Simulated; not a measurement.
**Al2O3: one candidate structure**

Where does Al2O3 go from the start given, Ga3Ni2 type (P-3m1, No. 164)?

Method: DFT r2SCAN, scalar-relativistic, plane waves, PAW.

## (1) The system as given

It takes space group P-3m1 (No. 164, trigonal). Conventional cell: a = 3.448 Å, b = 3.448 Å, c = 4.164 Å, α = 90.00°, β = 90.00°, γ = 120.00°. Al (site symmetry 3m) is surrounded by 8 O at 2.03 to 2.22 Å and 3 Al at 2.30 Å. O (site symmetry -3m) is surrounded by 6 Al at 2.07 Å. Around O (site symmetry 3m) lie 5 Al at 2.03 to 2.22 Å.

Coordinates:

```cif
data_structure
_symmetry_space_group_name_H-M 'P-3m1'
_symmetry_Int_Tables_number 164
_cell_length_a 3.4483
_cell_length_b 3.4483
_cell_length_c 4.1635
_cell_angle_alpha 90.000
_cell_angle_beta 90.000
_cell_angle_gamma 120.000
_cell_volume 42.88
loop_
_atom_site_label
_atom_site_type_symbol
_atom_site_symmetry_multiplicity
_atom_site_Wyckoff_symbol
_atom_site_fract_x
_atom_site_fract_y
_atom_site_fract_z
_atom_site_occupancy
Al1 Al 2 d 0.33333 0.66667 0.13800 1
O1 O 1 a 0.00000 0.00000 0.00000 1
O2 O 2 d 0.33333 0.66667 0.62500 1
```

## (2) A first look at the start

Contents of input.yaml:

```yaml
crystal:
  lattice:
    - [3.4483253224, 0.0, 0.0]
    - [-1.7241626612, 2.9863373297, 0.0]
    - [0.0, 0.0, 4.1635348219]
  atoms:
    - { symbol: Al, position: [0.3333333333, 0.6666666667, 0.138] }
    - { symbol: Al, position: [0.6666666667, 0.3333333333, 0.862] }
    - { symbol: O, position: [0.0, 0.0, 0.0] }
    - { symbol: O, position: [0.3333333333, 0.6666666667, 0.625] }
    - { symbol: O, position: [0.6666666667, 0.3333333333, 0.375] }
basis:
  ecutwfc: 500
kpoints:
  mp_grid: { grid: [6, 6, 4] }
hamiltonian:
  xc: r2scan
scf:
  occupations: { method: gaussian, width: 0.1 }
  lower_state_search: "off"
output:
  forces: true
  stress: true
  eigenvalues: true
```

On the command line:

```
$ dft run input.yaml --threads 1 --pin off --max-ram 2560MiB --backend cpu --events-out ev --progress --plain --runs-dir out
```

The log of the run, shortened:

```text
[...]
SCF converged after 8 iterations
Free energy (F): -2785.061827 eV
[...]
E sigma→0 (E₀):  -2785.061827 eV
Fermi energy:    10.419804 eV
[...]
--- Forces (eV/Å), atoms counted from 1 ---
  atom   1  Al     0.00000000    -0.00000000     8.12392647
  atom   2  Al    -0.00000000     0.00000000    -8.12392647
  atom   3  O     -0.00000000     0.00000000     0.00000000
  atom   4  O      0.00000000    -0.00000000     7.44973478
  atom   5  O     -0.00000000     0.00000000    -7.44973478
[...]
--- Stress (GPa, compression-positive) ---
       27.397369       0.000000      -0.000000
        0.000000      27.397369       0.000000
       -0.000000       0.000000     -31.870239
  P = ⅓ Tr σ = 7.6415 GPa (76.415 kbar)
--- Band table (eV; the first three rows and the last of 24) ---
  k-point 0: bands = ["-12.7981", "-9.4785", "-7.6210", "3.0955", "3.0955", "3.4868", "4.0954", "5.7010", "5.7010", "7.4970", "8.9211", "8.9211", "10.8956", "14.7706", "14.7706", "18.4772"]
[...]
```

Run time: 1.9 s. Hardware: 1 thread of Intel Xeon 6975P-C (Granite Rapids), shared host; peak memory 0.42 GiB.

From the probe: pressure 7.6 GPa, largest force 8.12 eV/Å, gap on this mesh 0.96 eV. With stress or forces this large, a rough relaxation on a coarse mesh goes ahead of the careful one.

[end of part 1 of 3]
